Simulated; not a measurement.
# SnAs2: a trial structure relaxed, part 3 of 3

Aim: relax SnAs2 from this start, 3R molybdenite type (R3m, No. 160), and see where it ends.

DFT PBE, scalar-relativistic, plane waves, PAW. Earlier steps stand in the parts before.

## 5. Relaxation repeated

Contents of input.yaml:

```yaml
crystal:
  lattice:
    - [1.7949740123, 1.0363287292, 6.522796736]
    - [-1.7949740123, 1.0363287292, 6.522796736]
    - [0.0, -2.0726574584, 6.522796736]
  atoms:
    - { symbol: Sn, position: [0.9981297422, 0.9981297422, 0.9981297422] }
    - { symbol: As, position: [0.2055515467, 0.2055515467, 0.2055515467] }
    - { symbol: As, position: [0.4630187111, 0.4630187111, 0.4630187111] }
basis:
  ecutwfc: 420
kpoints:
  mp_grid: { grid: [18, 18, 18] }
hamiltonian:
  xc: pbe
scf:
  occupations: { method: gaussian, width: 0.1 }
output:
  forces: true
  stress: true
  eigenvalues: true
relax:
  adjacent_minimum: "off"
  f_tol: 0.01
  max_steps: 80
  cell: { stress_tol: 0.05 }
```

On the command line:

```console
$ dft run input.yaml --threads 1 --pin off --max-ram 2560MiB --backend cpu --events-out ev --progress --plain --runs-dir out
```

Log:

```text
Warning: RAYON_NUM_THREADS=1 ignored (pool sized by the plan → 1); use --threads N
basis.fft_grid_basis auto: the FFT boxes are laid along the combinations [[1, 0, -1], [0, 1, -1], [0, 0, 1]] of the cell's own vectors, 3.590, 3.590 and 6.844 Å long. The dense box has 24×24×48 points. Along the cell's own vectors, as sized, it would have 48×48×48, 4.00 times as many. Of the 6 symmetry operations that the crystal satisfies within crystal.symmetry.tolerance (time reversal apart; of a slab, those that keep its plane) the dense box along the cell's own vectors carries 6, and the one as laid loses 4 of those. basis.fft_grid_basis: typed keeps the cell's own vectors: state it where this run's energies or levels are differenced outside the engine with another run's, or held beside a run that keeps those vectors.
Engine: dft, aarch64-unknown-linux-gnu
Pseudopotentials: kind: paw
Pseudopotential: Sn, paw, valence charge 14, recommended cutoff 420 eV (normal), Sn.paw
Pseudopotential: As, paw, valence charge 15, recommended cutoff 420 eV (normal), As.paw
Functional definition: PBE
  parameter kappa = 0.804
  parameter beta = 0.06672455060314922
  exchange = pbe_x(kappa = kappa, mu = beta*pi^2/3)
  correlation = pbe_c(beta = beta)
Crystal: 3 atoms, lattice volume = 72.802 Å³
Basis set: ecut = 420 eV, 1419 PW (Γ), FFT grids on a1−a3, a2−a3, a3, exchange–correlation on 48×48×96 points (8 copies of the dense FFT grid, shifted against one another)
Bands: 27, of which v1, the nominal top of the filled ones, is band 22 counted from 1 (21 counted from 0)
Symmetry: 6 space group operations
Space group: R3m (ITA 160), of the structure as read, at distance tolerance 4.2e-5 Å
k-points: 580 of 5832 (time reversal used)
Non-local potential: Sn, projectors of the file, l = 0: 2, l = 1: 2, l = 2: 2, l = 3: 2
Non-local potential: As, projectors of the file, l = 0: 2, l = 1: 2, l = 2: 3, l = 3: 1
PAW form: soft (Blöchl's): semilocal exchange-correlation on the pseudo side does not see the compensation charge
PAW one-centre angular grid: Sn, 590 points (default); XC on 64 Gauss nodes
PAW one-centre angular grid: As, 590 points (default); XC on 64 Gauss nodes
Initial density: superposition of atomic densities (neutral atoms: chi_scale 0, normalization atom), corrected by the library's trained network
Initial wavefunctions: pseudopotential atomic-orbital guess
Functional: x = pbe(κ = 0.804, μ = 0.2195149727645171), c = pbe(β = 0.06672455060314922)
SCF iter   1: F=—  HF=-15736.126459 eV  |F-HF|=—  |Δ(HF+E_count)|=         —  Δρ=1.75e-3  dr2=2.58e-3  ethr=1.77e-3  ⟨swp⟩=6.1  Hψ=67984  notcnv=0
preconditioner: auto → Kerker (q_TF=auto, 2.509 Å⁻¹)  [metal: Δε(μ)=0.004 eV  Ē_g=8.586 eV  σ=0.100 eV  W_gap=0.02  n_scr=22 (ndim 8)  ℏωp=16.3 eV  f_vac=0.000  D(μ)=1.19/eV (n_scr^D=2)]
SCF iter   2: F=—  HF=-15736.125601 eV  |F-HF|=—  |Δ(HF+E_count)|=   8.58e-4  Δρ=1.04e-3  dr2=8.26e-4  ethr=5.87e-6  ⟨swp⟩=2.4  Hψ=32674  notcnv=0
SCF iter   3: F=—  HF=-15736.125796 eV  |F-HF|=—  |Δ(HF+E_count)|=   1.95e-4  Δρ=3.28e-4  dr2=1.01e-4  ethr=1.88e-6  ⟨swp⟩=2.0  Hψ=27983  notcnv=0
SCF iter   4: F=—  HF=-15736.125738 eV  |F-HF|=—  |Δ(HF+E_count)|=   5.75e-5  Δρ=1.56e-4  dr2=2.24e-5  ethr=2.28e-7  ⟨swp⟩=2.0  Hψ=27983  notcnv=0
SCF iter   5: F=—  HF=-15736.125727 eV  |F-HF|=—  |Δ(HF+E_count)|=   1.14e-5  Δρ=5.44e-5  dr2=3.14e-6  ethr=5.09e-8  ⟨swp⟩=2.0  Hψ=27865  notcnv=0
SCF iter   6: F=—  HF=-15736.125727 eV  |F-HF|=—  |Δ(HF+E_count)|=   2.28e-7  Δρ=2.15e-5  dr2=4.46e-7  ethr=7.14e-9  ⟨swp⟩=2.1  Hψ=22101  notcnv=0
SCF iter   7: F=-15736.125727 eV  HF=-15736.125727 eV  |F-HF|=9.05e-8  |Δ(HF+E_count)|=   4.86e-9  Δρ=8.19e-6  dr2=7.37e-8  ethr=2.27e-10  ⟨swp⟩=7.3  Hψ=72310  notcnv=0
SCF 1 converged in 7 iterations: F = -15736.125727 eV  dr2 = 7.37e-8
relax step   1: F+E_penalty+E_count = -15736.12572661 eV  Δ(F+E_penalty+E_count) = +0.000e0 eV  max|allowed force component| = 1.848e-2 eV/Å  Δτ_max = 0.0000 Å  P = -0.039 GPa  Ω = 72.802 Å³  (7 SCF iters, dr2 threshold 1.00e-7 eV, accepted)
Crystal: 3 atoms, lattice volume = 72.746 Å³
Initial density: handed on by an earlier stage of this run
Initial wavefunctions: those handed on with the density
iter 1 solved again at ethr=7.17e-8 eV; its pass at ethr=3.10e-3 eV (dr2=3.16e-5 eV) is discarded
SCF iter   1: F=—  HF=-15736.126299 eV  |F-HF|=—  |Δ(HF+E_count)|=         —  Δρ=1.95e-4  dr2=4.20e-5  ethr=7.17e-8  ⟨swp⟩=3.0  Hψ=80985  notcnv=0
preconditioner: auto → Kerker (q_TF=auto, 2.509 Å⁻¹)  [metal: Δε(μ)=0.002 eV  Ē_g=8.590 eV  σ=0.100 eV  W_gap=0.01  n_scr=22 (ndim 8)  ℏωp=16.3 eV  f_vac=0.000  D(μ)=1.22/eV (n_scr^D=2)]
SCF iter   2: F=—  HF=-15736.126285 eV  |F-HF|=—  |Δ(HF+E_count)|=   1.38e-5  Δρ=1.26e-4  dr2=1.94e-5  ethr=7.17e-8  ⟨swp⟩=1.0  Hψ=15661  notcnv=0
SCF iter   3: F=—  HF=-15736.126281 eV  |F-HF|=—  |Δ(HF+E_count)|=   3.82e-6  Δρ=2.31e-5  dr2=7.22e-7  ethr=4.41e-8  ⟨swp⟩=2.1  Hψ=19136  notcnv=0
SCF iter   4: F=-15736.126281 eV  HF=-15736.126281 eV  |F-HF|=3.03e-8  |Δ(HF+E_count)|=   3.37e-7  Δρ=1.38e-5  dr2=1.60e-7  ethr=4.84e-10  ⟨swp⟩=6.8  Hψ=72413  notcnv=0
SCF 2 converged in 4 iterations: F = -15736.126281 eV  dr2 = 1.60e-7
relax step   2: F+E_penalty+E_count = -15736.12628060 eV  Δ(F+E_penalty+E_count) = -5.540e-4 eV  max|allowed force component| = 3.883e-2 eV/Å  Δτ_max = 0.0020 Å  P = -0.014 GPa  Ω = 72.746 Å³  energy of the carried Pulay correction = +8.417e-6 eV  (4 SCF iters, dr2 threshold 2.13e-7 eV, accepted)
Crystal: 3 atoms, lattice volume = 72.229 Å³
Basis set: ecut = 420 eV, 1407 PW (Γ), FFT grids on a1−a3, a2−a3, a3, exchange–correlation on 48×48×96 points (8 copies of the dense FFT grid, shifted against one another)
iter 1 solved again at ethr=2.78e-6 eV; its pass at ethr=3.10e-3 eV (dr2=1.22e-3 eV) is discarded
SCF iter   1: F=—  HF=-15736.127009 eV  |F-HF|=—  |Δ(HF+E_count)|=         —  Δρ=1.37e-3  dr2=1.25e-3  ethr=2.78e-6  ⟨swp⟩=2.0  Hψ=92020  notcnv=0
preconditioner: auto → Kerker (q_TF=auto, 2.512 Å⁻¹)  [metal: Δε(μ)=0.004 eV  Ē_g=8.602 eV  σ=0.100 eV  W_gap=0.02  n_scr=22 (ndim 8)  ℏωp=16.3 eV  f_vac=0.000  D(μ)=1.37/eV (n_scr^D=2)]
SCF iter   2: F=—  HF=-15736.126897 eV  |F-HF|=—  |Δ(HF+E_count)|=   1.12e-4  Δρ=8.34e-4  dr2=5.80e-4  ethr=2.78e-6  ⟨swp⟩=1.0  Hψ=15660  notcnv=0
SCF iter   3: F=—  HF=-15736.126812 eV  |F-HF|=—  |Δ(HF+E_count)|=   8.54e-5  Δρ=1.47e-4  dr2=3.37e-5  ethr=1.32e-6  ⟨swp⟩=2.2  Hψ=20947  notcnv=0
SCF iter   4: F=—  HF=-15736.126795 eV  |F-HF|=—  |Δ(HF+E_count)|=   1.72e-5  Δρ=8.95e-5  dr2=1.21e-5  ethr=7.65e-8  ⟨swp⟩=2.0  Hψ=27931  notcnv=0
SCF iter   5: F=—  HF=-15736.126793 eV  |F-HF|=—  |Δ(HF+E_count)|=   1.64e-6  Δρ=2.56e-5  dr2=1.36e-6  ethr=2.76e-8  ⟨swp⟩=2.8  Hψ=27578  notcnv=0
SCF iter   6: F=—  HF=-15736.126793 eV  |F-HF|=—  |Δ(HF+E_count)|=   7.03e-9  Δρ=8.54e-6  dr2=1.43e-7  ethr=3.08e-9  ⟨swp⟩=2.5  Hψ=22913  notcnv=0
SCF iter   7: F=-15736.126793 eV  HF=-15736.126793 eV  |F-HF|=2.66e-8  |Δ(HF+E_count)|=   1.05e-8  Δρ=3.40e-6  dr2=2.14e-8  ethr=2.14e-10  ⟨swp⟩=4.6  Hψ=56893  notcnv=0
SCF 3 converged in 7 iterations: F = -15736.126793 eV  dr2 = 2.14e-8
relax step   3: F+E_penalty+E_count = -15736.12679301 eV  Δ(F+E_penalty+E_count) = -5.124e-4 eV  max|allowed force component| = 8.379e-2 eV/Å  Δτ_max = 0.0272 Å  P = -0.099 GPa  Ω = 72.229 Å³  energy of the carried Pulay correction = +8.776e-5 eV  (7 SCF iters, dr2 threshold 9.42e-8 eV, accepted)
Crystal: 3 atoms, lattice volume = 72.255 Å³
iter 1 solved again at ethr=8.01e-7 eV; its pass at ethr=3.10e-3 eV (dr2=3.52e-4 eV) is discarded
SCF iter   1: F=—  HF=-15736.127231 eV  |F-HF|=—  |Δ(HF+E_count)|=         —  Δρ=5.48e-4  dr2=3.58e-4  ethr=8.01e-7  ⟨swp⟩=2.4  Hψ=79423  notcnv=0
preconditioner: auto → Kerker (q_TF=auto, 2.512 Å⁻¹)  [metal: Δε(μ)=0.006 eV  Ē_g=8.610 eV  σ=0.100 eV  W_gap=0.03  n_scr=22 (ndim 8)  ℏωp=16.3 eV  f_vac=0.000  D(μ)=1.34/eV (n_scr^D=2)]
SCF iter   2: F=—  HF=-15736.127198 eV  |F-HF|=—  |Δ(HF+E_count)|=   3.32e-5  Δρ=3.15e-4  dr2=1.36e-4  ethr=8.01e-7  ⟨swp⟩=1.0  Hψ=15660  notcnv=0
SCF iter   3: F=—  HF=-15736.127172 eV  |F-HF|=—  |Δ(HF+E_count)|=   2.61e-5  Δρ=6.21e-5  dr2=1.07e-5  ethr=3.09e-7  ⟨swp⟩=2.8  Hψ=26747  notcnv=0
SCF iter   4: F=—  HF=-15736.127169 eV  |F-HF|=—  |Δ(HF+E_count)|=   2.53e-6  Δρ=3.88e-5  dr2=2.86e-6  ethr=2.43e-8  ⟨swp⟩=2.0  Hψ=27658  notcnv=0
SCF iter   5: F=-15736.127168 eV  HF=-15736.127168 eV  |F-HF|=9.23e-8  |Δ(HF+E_count)|=   5.46e-7  Δρ=1.29e-5  dr2=2.49e-7  ethr=6.82e-10  ⟨swp⟩=3.2  Hψ=62333  notcnv=0
SCF 4 converged in 5 iterations: F = -15736.127168 eV  dr2 = 2.49e-7
relax step   4: F+E_penalty+E_count = -15736.12716835 eV  Δ(F+E_penalty+E_count) = -3.753e-4 eV  max|allowed force component| = 2.706e-2 eV/Å  Δτ_max = 0.0128 Å  P = +0.033 GPa  Ω = 72.255 Å³  energy of the carried Pulay correction = +8.376e-5 eV  (5 SCF iters, dr2 threshold 3.00e-7 eV, accepted)
Crystal: 3 atoms, lattice volume = 72.360 Å³
iter 1 solved again at ethr=1.40e-7 eV; its pass at ethr=3.10e-3 eV (dr2=6.17e-5 eV) is discarded
SCF iter   1: F=—  HF=-15736.127299 eV  |F-HF|=—  |Δ(HF+E_count)|=         —  Δρ=2.21e-4  dr2=6.08e-5  ethr=1.40e-7  ⟨swp⟩=2.2  Hψ=77028  notcnv=0
preconditioner: auto → Kerker (q_TF=auto, 2.511 Å⁻¹)  [metal: Δε(μ)=0.005 eV  Ē_g=8.604 eV  σ=0.100 eV  W_gap=0.03  n_scr=22 (ndim 8)  ℏωp=16.3 eV  f_vac=0.000  D(μ)=1.34/eV (n_scr^D=2)]
SCF iter   2: F=—  HF=-15736.127284 eV  |F-HF|=—  |Δ(HF+E_count)|=   1.50e-5  Δρ=1.24e-4  dr2=2.05e-5  ethr=1.38e-7  ⟨swp⟩=1.0  Hψ=15660  notcnv=0
SCF iter   3: F=—  HF=-15736.127283 eV  |F-HF|=—  |Δ(HF+E_count)|=   1.45e-6  Δρ=2.51e-5  dr2=1.37e-6  ethr=4.66e-8  ⟨swp⟩=2.9  Hψ=28547  notcnv=0
SCF iter   4: F=—  HF=-15736.127282 eV  |F-HF|=—  |Δ(HF+E_count)|=   2.96e-7  Δρ=1.43e-5  dr2=3.84e-7  ethr=3.12e-9  ⟨swp⟩=2.0  Hψ=27755  notcnv=0
SCF iter   5: F=—  HF=-15736.127282 eV  |F-HF|=—  |Δ(HF+E_count)|=   7.19e-8  Δρ=4.47e-6  dr2=4.96e-8  ethr=8.72e-10  ⟨swp⟩=2.8  Hψ=27209  notcnv=0
SCF iter   6: F=-15736.127282 eV  HF=-15736.127282 eV  |F-HF|=1.45e-9  |Δ(HF+E_count)|=   4.03e-9  Δρ=1.97e-6  dr2=4.95e-9  ethr=1.04e-10  ⟨swp⟩=4.2  Hψ=48258  notcnv=0
SCF 5 converged in 6 iterations: F = -15736.127282 eV  dr2 = 4.95e-9
relax step   5: F+E_penalty+E_count = -15736.12728225 eV  Δ(F+E_penalty+E_count) = -1.139e-4 eV  max|allowed force component| = 1.343e-3 eV/Å  Δτ_max = 0.0055 Å  P = -0.007 GPa  Ω = 72.360 Å³  energy of the carried Pulay correction = +6.764e-5 eV  (6 SCF iters, dr2 threshold 4.58e-8 eV, accepted)
Basis set: ecut = 420 eV, 1419 PW (Γ), FFT grids on a1−a3, a2−a3, a3, exchange–correlation on 50×50×96 points (8 copies of the dense FFT grid, shifted against one another)
Initial wavefunctions: pseudopotential atomic-orbital guess (no wavefunctions were taken with the density)
iter 1 solved again at ethr=4.12e-8 eV; its pass at ethr=3.10e-3 eV (dr2=1.81e-5 eV) is discarded
SCF iter   1: F=—  HF=-15736.127215 eV  |F-HF|=—  |Δ(HF+E_count)|=         —  Δρ=1.40e-5  dr2=2.27e-8  ethr=4.12e-8  ⟨swp⟩=3.0  Hψ=104222  notcnv=0
SCF iter   2: F=—  HF=-15736.127218 eV  |F-HF|=—  |Δ(HF+E_count)|=   3.11e-6  Δρ=7.68e-6  dr2=9.37e-9  ethr=5.15e-11  ⟨swp⟩=2.5  Hψ=28770  notcnv=0
SCF iter   3: F=—  HF=-15736.127218 eV  |F-HF|=—  |Δ(HF+E_count)|=   6.96e-8  Δρ=1.99e-6  dr2=1.48e-9  ethr=2.13e-11  ⟨swp⟩=2.0  Hψ=21438  notcnv=0
SCF iter   4: F=—  HF=-15736.127219 eV  |F-HF|=—  |Δ(HF+E_count)|=   3.15e-9  Δρ=4.53e-7  dr2=4.03e-10  ethr=3.37e-12  ⟨swp⟩=2.0  Hψ=28249  notcnv=0
SCF iter   5: F=—  HF=-15736.127219 eV  |F-HF|=—  |Δ(HF+E_count)|=  4.73e-11  Δρ=1.78e-7  dr2=5.67e-11  ethr=1.00e-12  ⟨swp⟩=1.9  Hψ=17193  notcnv=0
SCF iter   6: F=-15736.127219 eV  HF=-15736.127219 eV  |F-HF|=0.00e0  |Δ(HF+E_count)|=    0.00e0  Δρ=4.39e-8  dr2=4.30e-12  ethr=1.00e-12  ⟨swp⟩=6.0  Hψ=63902  notcnv=0
SCF 6 converged in 6 iterations: F = -15736.127219 eV  dr2 = 4.30e-12
relax step   6: F+E_penalty+E_count = -15736.12721850 eV  Δ(F+E_penalty+E_count) = +6.374e-5 eV  max|allowed force component| = 1.327e-3 eV/Å  Δτ_max = 0.0000 Å  P = -0.007 GPa  Ω = 72.360 Å³  stress off target by 8.84e-3 GPa  SCF on the basis re-selected at this cell (its energy is not comparable with the rows above)  (6 SCF iters)
basis re-selected at this cell: Δ(F+E_penalty+E_count) = +6.374e-5 eV, ΔP = +0.000 GPa vs the last step (what re-selecting the basis moved, of the pressure what is left beyond the Pulay correction that the steps carried, after the strain that the cell walked since its last selection, with what the two solves' SCF thresholds leave and, on support functions, any second-order correction that the steps lacked; it is no measure of the basis error at this ecutwfc). The dense FFT grid was sized anew with the basis: this SCF ran on 25×25×48 points, the steps before it on 24×24×48, so part of this shift can come from that change (see relax.cell in the input reference). This SCF's stress stands 8.84e-3 GPa from its target on what of the cell is left free (relax.cell.stress_tol is 5.00e-2 GPa) and its largest allowed force component is 1.33e-3 eV/Å (relax.f_tol is 1.00e-2 eV/Å): within both
SCF converged after 6 iterations
Free energy (F): -15736.127219 eV
Harris-Foulkes:  -15736.127219 eV  (|F-HF|=0.00e0)
Internal energy: -15736.120511 eV  (E = F + TS)
E sigma→0 (E₀):  -15736.123865 eV
Entropy (-TS):   -0.006707 eV (-2.236 meV/atom)
Fermi energy:    10.280629 eV
--- Per-component energies (eV) ---
  E_band       = -564.536676
  E_kinetic    = 389.566584
  E_local      = -4457.295297  (includes V_loc(G=0)·N_el)
  E_nonlocal   = -1374.361321
  E_hartree    = 2508.641202
  E_xc         = -540.995597
  E_vxc        = -254.177987  (∫ρ·V_xc dr)
  E_paw        = -7803.158052  (= ΣΔE_a)
  E_vpaw       = 114.448942  (= ΣTr[D̂ρ^β])
  E_aug_tail   = 0.000016  (compensation charges beyond the density's cutoff)
  E_ewald      = -4458.518045
  E_smearing   = -0.006707  (= −TS)
  E_closure    = -0.000000  (closes the sum)
  Σ components = -15736.127219   (vs F -15736.127219, Δ=0.00e0)
--- Forces (eV/Å), atoms counted from 1 ---
  atom   1  Sn    -0.00000000    -0.00000000     0.00132677
  atom   2  As     0.00000000    -0.00000000    -0.00110095
  atom   3  As    -0.00000000     0.00000000    -0.00022534
  max |Σ_I F_I| component: 4.78e-7 eV/Å
--- Stress (GPa, compression-positive) ---
       -0.008841      -0.000000       0.000000
       -0.000000      -0.008841      -0.000000
        0.000000      -0.000000      -0.003085
  P = ⅓ Tr σ = -0.0069 GPa (-0.069 kbar)
--- Band table (eV; the first three rows and the last of 580) ---
  k-point 0: bands = ["-25.8348", "-25.8348", "-25.7994", "-25.7914", "-25.7914", "-25.7489", "-25.7422", "-25.7422", "-25.7118", "-25.7118", "-11.3200", "-11.2984", "-11.2984", "-11.2692", "-11.2692", "-4.0627", "1.0360", "1.6301", "9.5127", "9.5127", "10.0378", "10.4512", "12.3734", "12.3734", "14.6125", "15.4914", "15.4914"]
  k-point 1: bands = ["-25.8347", "-25.8340", "-25.7991", "-25.7913", "-25.7909", "-25.7490", "-25.7425", "-25.7423", "-25.7127", "-25.7119", "-11.3188", "-11.2986", "-11.2963", "-11.2703", "-11.2694", "-4.0215", "1.0417", "1.6938", "8.7829", "9.4157", "10.3187", "10.6763", "12.3310", "12.4151", "14.6292", "15.1913", "15.4246"]
  k-point 2: bands = ["-25.8344", "-25.8317", "-25.7983", "-25.7911", "-25.7896", "-25.7495", "-25.7433", "-25.7425", "-25.7154", "-25.7120", "-11.3159", "-11.2986", "-11.2900", "-11.2736", "-11.2702", "-3.8984", "1.0672", "1.8693", "7.8176", "9.1681", "10.0629", "11.0371", "12.4728", "12.4859", "14.2950", "14.8309", "15.3178"]
  k-point 579: bands = ["-25.8348", "-25.8348", "-25.7994", "-25.7914", "-25.7914", "-25.7488", "-25.7422", "-25.7422", "-25.7118", "-25.7118", "-11.3194", "-11.2984", "-11.2984", "-11.2691", "-11.2691", "-3.9706", "-0.3056", "4.3177", "6.6087", "9.4710", "9.4710", "12.1625", "12.5414", "12.5414", "14.5657", "15.2990", "15.2990"]
--- Relaxed structure (5 steps of the walk, 5 accepted, 1 SCFs on fresh bases) ---
  F+E_penalty+E_count = -15736.12721850 eV   max|allowed force component| = 1.327e-3 eV/Å   (the final SCF, on the basis selected at the relaxed cell)
  cell:  # Å, volume = 72.3600 Å³
    - [1.8056573840149237, 1.0424967767252515, 6.406742087365369]
    - [-1.8056573840149237, 1.0424967767252515, 6.406742087365369]
    - [-3.314689159298481e-18, -2.084993553450503, 6.406742087365369]
  atoms:
    - { symbol: Sn, position: [0.9982845593868918, 0.9982845593868918, 0.9982845593868918] }
    - { symbol: As, position: [0.20625262000822875, 0.20625262000822875, 0.20625262000822875] }
    - { symbol: As, position: [0.4621628206048799, 0.4621628206048799, 0.4621628206048799] }
```

Run time: 11 min. Hardware: 1 thread of Arm Neoverse V1, shared host; peak memory 1.1 GiB.

Step by step:

```
step  energy from step 1 (eV/cell)  largest force component (eV/Å)  pressure (GPa)  volume (Å³)
   1                        0.0000                          0.0185           -0.04        72.80
   2                       -0.0006                          0.0388           -0.01        72.75
   3                       -0.0011                          0.0838           -0.10        72.23
   4                       -0.0014                          0.0271            0.03        72.26
   5                       -0.0016                          0.0013           -0.01        72.36
   6                       -0.0015                          0.0013           -0.01        72.36
```

Step 1 is the start. Step 6 repeats the geometry before it on a plane-wave basis chosen anew for that cell, so its energy need not be comparable with the rows above.

Lengths and angles in the start's conventional setting:

|  | before | after | change |
| --- | --- | --- | --- |
| a (Å) | 3.590 | 3.611 | +0.6 % |
| b (Å) | 3.590 | 3.611 | +0.6 % |
| c (Å) | 19.568 | 19.220 | -1.8 % |
| volume (Å³/atom) | 24.27 | 24.12 | -0.6 % |
| shortest distance (Å) | 2.549 | 2.562 | +0.5 % |
| space group (0.01 Å) | R3m | R3m | same |

The run keeps the 6 symmetry operations of the start, so it could not have lowered the symmetry.

## 6. Results

What follows sums up all 3 parts. Changes of volume or cell count from the first structure of part 1.

Formation energies count from the elements, computed with the same settings in runs not shown here.

```
                          quantity                                                                        value
               cell (conventional)  a = 3.611 Å, b = 3.611 Å, c = 19.220 Å, α = 90.00°, β = 90.00°, γ = 120.00°
                       space group                                                                R3m (No. 160)
                            volume                                                                24.12 Å³/atom
                   gap on the mesh                                                                 none (metal)
formation energy from the elements                                                               +0.120 eV/atom
```

**Reading.** The space group stayed R3m, and from the first guess the volume went from 20.95 to 24.12 Å³/atom. The formation energy of +0.12 eV/atom is positive, so the elements lie lower than this structure; another structure of the compound can lie lower.
